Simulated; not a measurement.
# YScB2O6: a trial structure relaxed, part 3 of 3

Aim: relax YScB2O6 from this start, Cs2AgAuCl6 type (I4/mmm, No. 139), and see where it ends.

DFT PBE, scalar-relativistic, plane waves, PAW.

## 4. The relaxation

The input, input.yaml:

```yaml
crystal:
  lattice:
    - [0.0, 4.2675285442, 4.2675285442]
    - [4.2675285442, 0.0, 4.2675285442]
    - [4.2675285442, 4.2675285442, 0.0]
  atoms:
    - { symbol: "Y", position: [0.5, 0.5, 0.5] }
    - { symbol: Sc, position: [0.0, 0.0, 0.0] }
    - { symbol: B, position: [0.75, 0.75, 0.75] }
    - { symbol: B, position: [0.25, 0.25, 0.25] }
    - { symbol: O, position: [0.2408967654, 0.2408967654, 0.7591032346], spin: 0.72 }
    - { symbol: O, position: [0.7591032346, 0.7591032346, 0.2408967654], spin: 0.72 }
    - { symbol: O, position: [0.2408967654, 0.7591032346, 0.2408967654], spin: 0.72 }
    - { symbol: O, position: [0.2408967654, 0.7591032346, 0.7591032346], spin: 0.72 }
    - { symbol: O, position: [0.7591032346, 0.2408967654, 0.7591032346], spin: 0.72 }
    - { symbol: O, position: [0.7591032346, 0.2408967654, 0.2408967654], spin: 0.72 }
basis:
  ecutwfc: 420
kpoints:
  mp_grid: { grid: [8, 8, 8] }
hamiltonian:
  xc: pbe
scf:
  occupations: { method: gaussian, width: 0.1 }
output:
  forces: true
  stress: true
  eigenvalues: true
  populations: true
magnetization:
  spin_polarized: true
relax:
  adjacent_minimum: "off"
  f_tol: 0.01
  max_steps: 80
  cell: { stress_tol: 0.05 }
```

The run is started by

```sh
$ dft run input.yaml --threads 1 --pin off --max-ram 2560MiB --backend cpu --events-out ev --progress --plain --runs-dir out
```

The program printed, shortened:

```text
Warning: RAYON_NUM_THREADS=1 ignored (pool sized by the plan → 1); use --threads N
[...]
Pseudopotentials: kind: paw
Pseudopotential: Y, paw, valence charge 11, recommended cutoff 420 eV (normal), Y.paw
Pseudopotential: Sc, paw, valence charge 11, recommended cutoff 420 eV (normal), Sc.paw
Pseudopotential: B, paw, valence charge 3, recommended cutoff 420 eV (normal), B.paw
Pseudopotential: O, paw, valence charge 6, recommended cutoff 420 eV (normal), O.paw
[...]
    - { symbol: O, position: [0.7591032346, 0.2408967654, 0.24089676540000005] }
--- Löwdin populations: 10 sites ---
  site symbol       q [e]    m [muB]
     0      Y      9.9648    -0.1108
     1     Sc      9.8741    -0.1282
     2      B      2.6332    -0.1516
     3      B      2.6332    -0.1516
     4      O      6.4581     0.7598
     5      O      6.4581     0.7598
     6      O      6.4581     0.7598
     7      O      6.4581     0.7598
     8      O      6.4581     0.7598
     9      O      6.4581     0.7598
  spilling = 0.002279 (of n_electrons = 64.000000)
```

It took 69 s on 1 thread of Arm Neoverse V1, shared host; peak memory 0.66 GiB.

Step by step:

```
step  E - E(step 1) (eV/cell)  largest force component (eV/Å)  pressure (GPa)  volume (Å³)
   1                   0.0000                          0.0061            0.04       155.44
   2                   0.0000                          0.0061            0.04       155.44
```

Step 1 is the start. Step 2 repeats the geometry before it on a plane-wave basis chosen anew for that cell, so its energy need not be comparable with the rows above.

Lengths and angles in the start's conventional setting:

|  | before | after | change |
| --- | --- | --- | --- |
| a (Å) | 8.535 | 8.535 | 0.0 % |
| b (Å) | 8.535 | 8.535 | 0.0 % |
| c (Å) | 8.535 | 8.535 | 0.0 % |
| volume (Å³/atom) | 15.54 | 15.54 | 0.0 % |
| shortest distance (Å) | 2.056 | 2.056 | 0.0 % |
| space group (0.01 Å) | Fm-3m | Fm-3m | same |

Forces and stress were held to the start's 48 operations: a distortion of lower symmetry was not tested.

Site by site:

| atom | moment in the atom's sphere (μB) | Löwdin electrons |
| --- | --- | --- |
| Y1 | -0.02 | 9.96 |
| Sc2 | -0.04 | 9.87 |
| B3 | -0.09 | 2.63 |
| B4 | -0.09 | 2.63 |
| O5 | 0.65 | 6.46 |
| O6 | 0.65 | 6.46 |
| O7 | 0.65 | 6.46 |
| O8 | 0.65 | 6.46 |
| O9 | 0.65 | 6.46 |
| O10 | 0.65 | 6.46 |

## 5. Changed: hubbard.sites [{species: Sc, l: d, u_eff: 2.0}], hubbard.double_counting amf

Changes to input.yaml since step 4:

```diff
@@ -22,2 +22,3 @@
   xc: pbe
+  hubbard: { sites: [{ species: Sc, l: d, u_eff: 2.0 }], double_counting: amf }
 scf:
@@ -26,11 +27,5 @@
   forces: true
+  eigenvalues: true
   stress: true
-  eigenvalues: true
-  populations: true
 magnetization:
   spin_polarized: true
-relax:
-  adjacent_minimum: "off"
-  f_tol: 0.01
-  max_steps: 80
-  cell: { stress_tol: 0.05 }
```

The run is started by

```sh
$ dft run input.yaml --threads 1 --pin off --max-ram 2560MiB --backend cpu --events-out ev --progress --plain --runs-dir out
```

The program printed:

```text
Warning: RAYON_NUM_THREADS=1 ignored (pool sized by the plan → 1); use --threads N
Y: projections on atomic orbitals take those of the free atom [Ar 3d10] 4s2 4p6 4d1 5s2, of charge +0.00 (hamiltonian.pseudopotentials.projection_atoms); the dataset's partial waves leave at most 3.7e-6 of an orbital's norm unspanned inside its sphere
Sc: projections on atomic orbitals take those of the free atom [Ne] 3s2 3p6 3d1 4s2, of charge +0.00 (hamiltonian.pseudopotentials.projection_atoms); the dataset's partial waves leave at most 3.7e-7 of an orbital's norm unspanned inside its sphere
B: projections on atomic orbitals take those of the free atom [He] 2s2 2p1, of charge +0.00 (hamiltonian.pseudopotentials.projection_atoms); the dataset's partial waves leave at most 3.0e-9 of an orbital's norm unspanned inside its sphere
O: projections on atomic orbitals take those of the free atom [He] 2s2 2p4, of charge +0.00 (hamiltonian.pseudopotentials.projection_atoms); the dataset's partial waves leave at most 1.9e-8 of an orbital's norm unspanned inside its sphere
[... 11 set-up lines as earlier in the session ...]
Crystal: 10 atoms, lattice volume = 155.439 Å³
Basis set: ecut = 420 eV, 3071 PW (Γ), exchange–correlation on 90×90×90 points (8 copies of the dense FFT grid, shifted against one another)
Bands: 45, of which v1, the nominal top of the filled ones, is band 32 counted from 1 (31 counted from 0)
Symmetry: 48 space group operations
Space group: Fm-3m (ITA 225), of the structure as read, at distance tolerance 5.4e-5 Å
Magnetic group: BNS 225.116 (UNI 1618), of the structure as read, at distance tolerance 5.4e-5 Å
k-points: 29 of 512
[... 9 set-up lines as earlier in the session ...]
Initial density: superposition of atomic densities (chi_scale 0.1, normalization cell, long waves kept (reshape's long-wave potential 0.01 eV rms))
Starting moments: Σ|m| = 4.32 μB on 6 of 10 sites
[... 2 set-up lines as earlier in the session ...]
SCF iter   1: F=—  HF=-9694.112764 eV  |F-HF|=—  |Δ(HF+E_count)|=         —  Δρ=4.69e-2 (↑2.69e-2 ↓4.69e-2)  dr2=1.67e1  dr2_m=3.07e-1  M=3.719 μB ∫|m|=4.168 μB  β_m=0.30  ethr=3.10e-3  ⟨swp⟩=5.0  Hψ=9777  notcnv=0
preconditioner: auto → Kerker (q_TF=auto, 2.353 Å⁻¹)  [metal: Δε(μ)=0.018 eV  Ē_g=9.362 eV  σ=0.100 eV  W_gap=0.10  n_scr=26 (ndim 8)  ℏωp=20.6 eV  f_vac=0.000  D(μ)=7.38/eV (n_scr^D=58)]
spin=Collinear: Kerker preconditioning applied to the charge; magnetization (m = ρ↑ − ρ↓) channel mixes plain (no charge-response kernel on spin).
SCF iter   2: F=—  HF=-9691.881881 eV  |F-HF|=—  |Δ(HF+E_count)|=    2.23e0  Δρ=3.33e-2 (↑1.89e-2 ↓3.33e-2)  dr2=8.28e0  dr2_m=1.86e-1  M=3.998 μB ∫|m|=4.365 μB  β_m=1.00  ethr=3.10e-3  ⟨swp⟩=2.8  Hψ=4757  notcnv=0  defer=171
SCF iter   3: F=—  HF=-9689.446012 eV  |F-HF|=—  |Δ(HF+E_count)|=    2.44e0  Δρ=9.73e-3 (↑9.30e-3 ↓9.73e-3)  dr2=9.75e-1  dr2_m=2.57e-2  M=4.000 μB ∫|m|=4.391 μB  β_m=1.00  ethr=3.10e-3  ⟨swp⟩=3.8  Hψ=5854  notcnv=0  defer=160
SCF iter   4: F=—  HF=-9689.241219 eV  |F-HF|=—  |Δ(HF+E_count)|=   2.05e-1  Δρ=1.03e-2 (↑6.20e-3 ↓1.03e-2)  dr2=2.96e-1  dr2_m=1.63e-2  M=4.000 μB ∫|m|=4.683 μB  β_m=1.00  ethr=1.52e-3  ⟨swp⟩=2.7  Hψ=5055  notcnv=0  defer=290
SCF iter   5: F=—  HF=-9689.241266 eV  |F-HF|=—  |Δ(HF+E_count)|=   4.74e-5  Δρ=3.02e-3 (↑3.02e-3 ↓2.69e-3)  dr2=8.36e-2  dr2_m=9.59e-4  M=4.000 μB ∫|m|=4.668 μB  β_m=1.00  ethr=4.63e-4  ⟨swp⟩=2.0  Hψ=5043  notcnv=0  defer=290
SCF iter   6: F=—  HF=-9689.237894 eV  |F-HF|=—  |Δ(HF+E_count)|=   3.37e-3  Δρ=2.24e-3 (↑2.24e-3 ↓2.01e-3)  dr2=1.94e-2  dr2_m=4.39e-4  M=4.000 μB ∫|m|=4.705 μB  β_m=1.00  ethr=1.31e-4  ⟨swp⟩=1.4  Hψ=3068  notcnv=0  defer=290
SCF iter   7: F=—  HF=-9689.247791 eV  |F-HF|=—  |Δ(HF+E_count)|=   9.90e-3  Δρ=1.08e-3 (↑7.33e-4 ↓1.08e-3)  dr2=4.46e-3  dr2_m=1.12e-4  M=4.000 μB ∫|m|=4.735 μB  β_m=1.00  ethr=3.03e-5  ⟨swp⟩=2.4  Hψ=4273  notcnv=0  defer=290
SCF iter   8: F=—  HF=-9689.251465 eV  |F-HF|=—  |Δ(HF+E_count)|=   3.67e-3  Δρ=4.74e-4 (↑3.52e-4 ↓4.74e-4)  dr2=7.08e-4  dr2_m=2.04e-5  M=4.000 μB ∫|m|=4.738 μB  β_m=0.30  ethr=6.96e-6  ⟨swp⟩=2.4  Hψ=4261  notcnv=0  defer=290
Mixer restart at iter 8: flushing history
spin-set hold released at iteration 8 (site moments contracting): the magnetisation degrees of freedom join the quasi-Newton model from the next iteration; the mixer history was flushed
SCF iter   9: F=—  HF=-9689.253470 eV  |F-HF|=—  |Δ(HF+E_count)|=   2.00e-3  Δρ=3.77e-4 (↑2.66e-4 ↓3.77e-4)  dr2=3.91e-4  dr2_m=2.76e-5  M=4.000 μB ∫|m|=4.740 μB  β_m=0.65  ethr=1.11e-6  ⟨swp⟩=1.7  Hψ=2813  notcnv=0  defer=290
SCF iter  10: F=—  HF=-9689.255894 eV  |F-HF|=—  |Δ(HF+E_count)|=   2.42e-3  Δρ=2.19e-4 (↑8.03e-5 ↓2.19e-4)  dr2=1.14e-4  dr2_m=1.43e-5  M=4.000 μB ∫|m|=4.751 μB  β_m=0.65  ethr=6.10e-7  ⟨swp⟩=2.4  Hψ=4161  notcnv=0  defer=290
SCF iter  11: F=—  HF=-9689.255940 eV  |F-HF|=—  |Δ(HF+E_count)|=   4.69e-5  Δρ=7.89e-5 (↑7.89e-5 ↓7.35e-5)  dr2=2.79e-5  dr2_m=4.30e-6  M=4.000 μB ∫|m|=4.752 μB  β_m=0.83  ethr=1.78e-7  ⟨swp⟩=2.0  Hψ=3357  notcnv=0  defer=290
SCF iter  12: F=—  HF=-9689.256092 eV  |F-HF|=—  |Δ(HF+E_count)|=   1.52e-4  Δρ=1.69e-5 (↑1.64e-5 ↓1.69e-5)  dr2=3.24e-6  dr2_m=2.38e-8  M=4.000 μB ∫|m|=4.753 μB  β_m=0.91  ethr=4.35e-8  ⟨swp⟩=2.2  Hψ=3520  notcnv=0  defer=290
SCF iter  13: F=—  HF=-9689.256096 eV  |F-HF|=—  |Δ(HF+E_count)|=   3.53e-6  Δρ=9.52e-6 (↑3.99e-6 ↓9.52e-6)  dr2=2.41e-7  dr2_m=3.71e-8  M=4.000 μB ∫|m|=4.753 μB  β_m=0.96  ethr=5.06e-9  ⟨swp⟩=2.0  Hψ=3206  notcnv=0  defer=290
SCF iter  14: F=-9689.256096 eV  HF=-9689.256096 eV  |F-HF|=1.28e-9  |Δ(HF+E_count)|=   1.97e-7  Δρ=1.12e-6 (↑6.26e-7 ↓1.12e-6)  dr2=3.80e-9  dr2_m=3.73e-10  M=4.000 μB ∫|m|=4.753 μB  ethr=1.56e-10  ⟨swp⟩=10.8  Hψ=10494  notcnv=0
SCF 1 converged in 14 iterations: F = -9689.256096 eV  dr2 = 3.80e-9
SCF converged after 14 iterations
Magnetization: 4.0000 μB (34.0000 up, 30.0000 down)
Absolute magnetization: 4.7555 μB (∫|ρ↑−ρ↓|, with the PAW one-centre terms)
Spin contamination: 0.0907 ħ² per cell (⟨S²⟩ above its minimum at these occupations)
Per-site moments (μB) at R_I (Å): [(-0.015096033637522684, 0.9122276208787905), (-0.043571472087776106, 0.8481279036037097), (-0.08882242526751392, 1.2451718675454866), (-0.08882242526751397, 1.2451718675454868), (0.6515751092060635, 0.8481279036037097), (0.6515751092060632, 0.8481279036037097), (0.6515751092060633, 0.8481279036037097), (0.6515751092060635, 0.8481279036037097), (0.6515751092060633, 0.8481279036037097), (0.6515751092060637, 0.8481279036037097)]
Free energy (F): -9689.256096 eV
Harris-Foulkes:  -9689.256096 eV  (|F-HF|=1.28e-9)
Internal energy: -9689.196019 eV  (E = F + TS)
E sigma→0 (E₀):  -9689.226058 eV
Entropy (-TS):   -0.060077 eV (-6.008 meV/atom)
Fermi energy:    3.053554 eV
--- Per-component energies (eV) ---
  E_band       = -496.201838
  E_kinetic    = 1653.523807
  E_local      = -4607.567980  (includes V_loc(G=0)·N_el)
  E_nonlocal   = 457.592656
  E_hartree    = 1663.531880
  E_xc         = -767.038969
  E_vxc        = -945.342815  (∫ρ·V_xc dr)
  E_hubbard    = -0.026699  (on-site DFT+U / exact-exchange correction)
  E_vhub       = -0.053398  (the Hubbard potential's part of the band-sum identity)
  E_paw        = -4880.460614  (= ΣΔE_a)
  E_vpaw       = -381.430267  (= ΣTr[D̂ρ^β])
  E_aug_tail   = 0.014064  (compensation charges beyond the density's cutoff)
  E_ewald      = -3208.764165
  E_smearing   = -0.060077  (= −TS)
  E_closure    = 0.000000  (closes the sum)
  Σ components = -9689.256096   (vs F -9689.256096, Δ=0.00e0)
DFT+U double counting: amf (around mean field; hamiltonian.hubbard.double_counting)
--- Forces (eV/Å), atoms counted from 1 ---
  atom   1  Y      0.00000000    -0.00000000    -0.00000000
  atom   2  Sc    -0.00000000    -0.00000000    -0.00000000
  atom   3  B      0.00000000    -0.00000000    -0.00000000
  atom   4  B     -0.00000000     0.00000000     0.00000000
  atom   5  O      0.00000000     0.00000000    -0.00396370
  atom   6  O      0.00000000    -0.00000000     0.00396370
  atom   7  O      0.00000000    -0.00396370     0.00000000
  atom   8  O      0.00396370     0.00000000     0.00000000
  atom   9  O     -0.00000000     0.00396370    -0.00000000
  atom  10  O     -0.00396370    -0.00000000     0.00000000
  max |Σ_I F_I| component: 2.60e-18 eV/Å
--- Stress (GPa, compression-positive) ---
        0.015908       0.000000       0.000000
       -0.000000       0.015908       0.000000
        0.000000       0.000000       0.015908
  P = ⅓ Tr σ = 0.0159 GPa (0.159 kbar)
--- Band table (eV; the first three rows and the last of 58) ---
  k-point 0 ↑: bands = ["-43.1936", "-35.8829", "-22.0199", "-22.0199", "-22.0199", "-16.5364", "-16.5364", "-16.5364", "-13.7863", "-13.3865", "-13.3865", "-12.4059", "-12.4059", "-12.4059", "-0.9074", "-0.6266", "-0.4154", "-0.4154", "-0.4154", "0.0302", "0.1716", "0.1716", "0.7568", "0.7568", "0.7568", "1.7238", "1.7238", "1.7238", "2.3739", "2.3739", "2.3739", "2.3752", "2.3752", "2.3752", "6.0924", "6.0924", "6.0924", "6.2140", "6.2140", "6.2140", "8.8295", "8.8295", "8.8295", "11.0604", "11.0604"]
  k-point 1 ↑: bands = ["-43.1936", "-35.8829", "-22.0198", "-22.0197", "-22.0197", "-16.5458", "-16.5410", "-16.5410", "-13.7334", "-13.3574", "-13.3574", "-12.4551", "-12.4336", "-12.4336", "-0.9914", "-0.9724", "-0.3554", "-0.3554", "0.0344", "0.0926", "0.2310", "0.2310", "0.7699", "0.7699", "0.8612", "1.6655", "1.6655", "1.7465", "2.2788", "2.2788", "2.3008", "2.3399", "2.3399", "2.3499", "5.9791", "6.0710", "6.0710", "6.0733", "6.1766", "6.1766", "8.9119", "8.9119", "8.9197", "11.0606", "11.0974"]
  k-point 2 ↑: bands = ["-43.1936", "-35.8829", "-22.0197", "-22.0193", "-22.0193", "-16.5679", "-16.5519", "-16.5519", "-13.5866", "-13.2789", "-13.2789", "-12.5934", "-12.5085", "-12.5085", "-1.2738", "-1.1781", "-0.1842", "-0.1842", "0.2805", "0.3969", "0.3969", "0.6319", "0.7777", "0.7777", "1.0543", "1.5214", "1.5214", "1.8110", "2.0605", "2.0605", "2.1156", "2.2215", "2.2215", "2.2775", "5.6917", "5.7329", "6.0209", "6.0209", "6.0933", "6.0933", "9.1265", "9.1265", "9.1513", "10.8305", "10.8995"]
  k-point 28 ↓: bands = ["-43.2533", "-35.9034", "-22.0629", "-22.0629", "-22.0618", "-16.4654", "-16.4471", "-16.4471", "-12.4792", "-12.3159", "-12.0353", "-11.7117", "-11.4042", "-11.4042", "-1.5415", "-1.5415", "0.4861", "0.6438", "1.3784", "1.5585", "1.6969", "1.6969", "1.9499", "2.2552", "2.2552", "2.2970", "2.3789", "2.4087", "2.7071", "2.7071", "3.0314", "3.0314", "3.4279", "3.4279", "5.3865", "5.4348", "5.6475", "5.6562", "5.8926", "5.8926", "9.3981", "9.3981", "9.7549", "10.8640", "10.9560"]
Occupation matrices written to <dir>
```

It took 40 s on 1 thread of Arm Neoverse V1, shared host; peak memory 0.78 GiB.

| run | ending | energy change | pressure (GPa) | gap (eV) | abs. moment (μB) | force (eV/Å) | cycles | time |
| --- | --- | --- | --- | --- | --- | --- | --- | --- |
| step 4 | converged | 0 | 0.0 | 0.00 | 4.76 | 0.01 | - | 69 s |
| variant | converged | -2.5 meV/atom (U changed: no physical gain or loss) | 0.0 | 0.00 | 4.76 | 0.00 | 14 | 40 s |

Changing the Hubbard U moves the energy by -2.5 meV/atom. The U term adds an energy of its own, so the shift says nothing about which run is better.

## 6. Results

This closing draws on all 3 parts. Changes of volume or cell count from the first structure of part 1.

Formation energies count from the elements, computed with the same settings in runs not shown here.

```
                          quantity                                                                      value
               cell (conventional)  a = 8.535 Å, b = 8.535 Å, c = 8.535 Å, α = 90.00°, β = 90.00°, γ = 90.00°
                       space group                                                            Fm-3m (No. 225)
                            volume                                                              15.54 Å³/atom
                   gap on the mesh                                                               none (metal)
formation energy from the elements                                                             -0.308 eV/atom
                    largest moment                                                                    0.65 μB
```

In words: The structure ended in another space group than at the start: I4/mmm to Fm-3m. With -0.31 eV/atom it lies under the elements, which doesn't yet make it stable against other compounds of them.
